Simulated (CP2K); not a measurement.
# SiHCl2F (SMILES F[SiH](Cl)Cl): AM1

What is the vertical electron affinity of SiHCl2F at AM1? 

The calculation is run with CP2K 2026.2.

2 further runs of the same task are left out: 1 that didn't finish, 1 set aside as unsound or not needed.

### 1 The molecule

SiHCl2F has 5 atoms, charge 0, and is taken as a singlet. As SMILES, `F[SiH](Cl)Cl`. The shape is that of a PBE0-D4/def2-TZVP optimisation.

Bond lengths: F1–Si2 1.581 Å, Si2–Cl3 2.024 Å, Si2–Cl4 2.024 Å, Si2–H5 1.467 Å. Angles: F1–Si2–Cl3 108.4°, F1–Si2–Cl4 108.4°, Cl3–Si2–Cl4 110.2°, F1–Si2–H5 109.1°, Cl3–Si2–H5 110.4°, Cl4–Si2–H5 110.4°.

### 2 A single-point energy at AM1

molecule.xyz

```xyz
5

F      0.035500    -0.682700     1.466900
Si     0.115700    -0.048400     0.020800
Cl    -0.511900     1.872300     0.131500
Cl    -1.092800    -1.108700    -1.208300
H      1.503300    -0.106100    -0.452400
```

gas.inp

```
&GLOBAL
  PROJECT gas
  RUN_TYPE ENERGY
  PRINT_LEVEL MEDIUM
&END GLOBAL

&FORCE_EVAL
  METHOD QS
  &DFT
    &QS
      METHOD AM1
      EPS_DEFAULT 1.0E-10
      &SE
        &COULOMB
          CUTOFF [angstrom] 50
          RC_RANGE [angstrom] 0
        &END COULOMB
        &EXCHANGE
          CUTOFF [angstrom] 50
          RC_RANGE [angstrom] 0
        &END EXCHANGE
      &END SE
    &END QS
    ! isolated system
    &POISSON
      PERIODIC NONE
      POISSON_SOLVER ANALYTIC
    &END POISSON
    ! SCF settings
    &SCF
      SCF_GUESS ATOMIC
      EPS_SCF 1.0E-06
      MAX_SCF 150
      &DIAGONALIZATION
        ALGORITHM STANDARD
      &END DIAGONALIZATION
      &MIXING
        METHOD DIRECT_P_MIXING
        ALPHA 0.4
      &END MIXING
    &END SCF
    &PRINT
      &MOMENTS
        PERIODIC F
        REFERENCE COM
        MAX_MOMENT 1
      &END MOMENTS
      &MO ON
        ENERGIES T
        OCCUPATION_NUMBERS T
        NDIGITS 6
        &EACH
          QS_SCF 0
        &END EACH
        ADD_LAST NUMERIC
      &END MO
      &HIRSHFELD OFF
      &END HIRSHFELD
    &END PRINT
  &END DFT
  ! atoms, cell and kinds
  &SUBSYS
    &CELL
      ABC 18.6 19 18.7
      PERIODIC NONE
    &END CELL
    &TOPOLOGY
      COORD_FILE_NAME molecule.xyz
      COORD_FILE_FORMAT XYZ
      &CENTER_COORDINATES
      &END CENTER_COORDINATES
    &END TOPOLOGY
  &END SUBSYS
&END FORCE_EVAL
```

Command:

```sh
$ OMP_NUM_THREADS=1 cp2k.psmp -i gas.inp -o gas.out
```

The program printed:

```text
CP2K| version string:                                       CP2K version 2026.2
[...]
 GLOBAL| Method name                                                        CP2K
[...]
 GLOBAL| Run type                                                         ENERGY
[...]
                             - Atoms:                                          5
[...]
                             - Spherical basis functions:                     17
[...]
 Number of electrons:                                                         26
[...]
     1 P_Mix/Diag. 0.40E+00    0.0     0.72129634       -46.2044523650 -4.62E+01
[...]
    18 DIIS/Diag.  0.12E-06    0.0     0.00000027       -49.0543569574 -3.68E-12
  *** SCF run converged in    18 steps ***
  Core-core repulsion energy [eV]:                           1360.42097984200450
  Core Hamiltonian energy [eV]:                             -2235.46262870536930
  Two-electron integral energy [eV]:                         -919.59057628243647
  Electronic energy [eV]:                                   -2695.25791684658770
  Total energy [eV]:                                        -1334.83693700458298
  Atomic reference energy [eV]:                              1327.37860369495957
  Heat of formation [kcal/mol]:                              -171.99326565981039
[...]
 SE_DIPOLE| Moment [Debye]         -1.46940080       0.20281094       0.18560403
 SE_DIPOLE| Derivative [a.u.]       0.00000000       0.00000000       0.00000000
 ENERGY| Total FORCE_EVAL ( QS ) energy [hartree]            -49.054356957408771
[...]
```

Wall time 1.3 s (1 thread of Intel Xeon at 2.70GHz, shared host); peak memory 0.18 GiB.

### 3 The doublet anion at the same level

molecule.xyz is that of step 2.

molecule.inp

```
&GLOBAL
  PROJECT_NAME molecule
  RUN_TYPE ENERGY
  PRINT_LEVEL MEDIUM
&END GLOBAL

&FORCE_EVAL
  METHOD Quickstep
  &DFT
    CHARGE -1
    MULTIPLICITY 2
    UKS T
    # Quickstep
    &QS
      METHOD AM1
      EPS_DEFAULT 1.0E-10
      &SE
        &COULOMB
          CUTOFF [angstrom] 50
          RC_RANGE [angstrom] 0
        &END COULOMB
        &EXCHANGE
          CUTOFF [angstrom] 50
          RC_RANGE [angstrom] 0
        &END EXCHANGE
      &END SE
    &END QS
    # no periodic images
    &POISSON
      PERIODIC NONE
      POISSON_SOLVER ANALYTIC
    &END POISSON
    &SCF
      SCF_GUESS ATOMIC
      EPS_SCF 1.0E-06
      MAX_SCF 150
      &DIAGONALIZATION
        ALGORITHM STANDARD
      &END DIAGONALIZATION
      &MIXING
        METHOD DIRECT_P_MIXING
        ALPHA 0.4
      &END MIXING
    &END SCF
    # extra output
    &PRINT
      &MOMENTS
        PERIODIC F
        REFERENCE COM
        MAX_MOMENT 1
      &END MOMENTS
      &MO ON
        ENERGIES T
        OCCUPATION_NUMBERS T
        NDIGITS 6
        &EACH
          QS_SCF 0
        &END EACH
        ADD_LAST NUMERIC
      &END MO
      &HIRSHFELD OFF
      &END HIRSHFELD
    &END PRINT
  &END DFT
  # structure
  &SUBSYS
    &CELL
      ABC [angstrom] 18.6 19 18.7
      PERIODIC NONE
    &END CELL
    &TOPOLOGY
      COORD_FILE_NAME molecule.xyz
      COORD_FILE_FORMAT XYZ
      &CENTER_COORDINATES
      &END CENTER_COORDINATES
    &END TOPOLOGY
  &END SUBSYS
&END FORCE_EVAL
```

Command:

```sh
$ OMP_NUM_THREADS=1 cp2k.psmp molecule.inp > molecule.out
```

The program printed:

```text
CP2K| version string:                                       CP2K version 2026.2
[...]
 GLOBAL| Method name                                                        CP2K
[...]
 GLOBAL| Run type                                                         ENERGY
[...]
                             - Atoms:                                          5
[...]
                             - Spherical basis functions:                     17
[...]
 Number of electrons:                                                         14
[...]
     1 P_Mix/Diag. 0.40E+00    0.0     0.36175661       -46.6646006036 -4.67E+01
[...]
    17 DIIS/Diag.  0.18E-06    0.0     0.00000036       -49.0920993194 -4.14E-12
  *** SCF run converged in    17 steps ***
  Core-core repulsion energy [eV]:                           1360.42097984200450
  Core Hamiltonian energy [eV]:                             -2277.80203759622964
  Two-electron integral energy [eV]:                         -836.96580229817596
  Electronic energy [eV]:                                   -2696.28493874531750
  Total energy [eV]:                                        -1335.86395890331301
  Atomic reference energy [eV]:                              1327.37860369495957
  Heat of formation [kcal/mol]:                              -195.67695515633307
[...]
 SE_DIPOLE| Moment [Debye]         -0.02821441      -0.05341042       0.13087410
 SE_DIPOLE| Derivative [a.u.]       0.00000000       0.00000000       0.00000000
 ENERGY| Total FORCE_EVAL ( QS ) energy [hartree]            -49.092099319360806
[...]
```

Run time: 1.3 s. Hardware: 1 thread of Intel Xeon at 2.70GHz, shared host; peak memory 0.19 GiB.

### 4 Summary of results

Level: AM1.

| quantity | value |
| --- | --- |
| singlet SiHCl2F: total energy | -49.05436 Eh |
| singlet SiHCl2F: dipole moment | 1.49 D |
| singlet SiHCl2F: HOMO energy | -12.01 eV |
| singlet SiHCl2F: heat of formation | -172.0 kcal/mol |
| doublet anion: total energy | -49.09210 Eh |
| doublet anion: HOMO energy (highest over α and β) | -1.13 eV |
| doublet anion: heat of formation | -195.7 kcal/mol |
| vertical electron affinity (to the doublet anion) | 1.027 eV |

In words: At fixed nuclei the extra electron is bound by 1.03 eV (24 kcal/mol). A minimal valence basis can't be trusted even for the sign of an electron affinity.
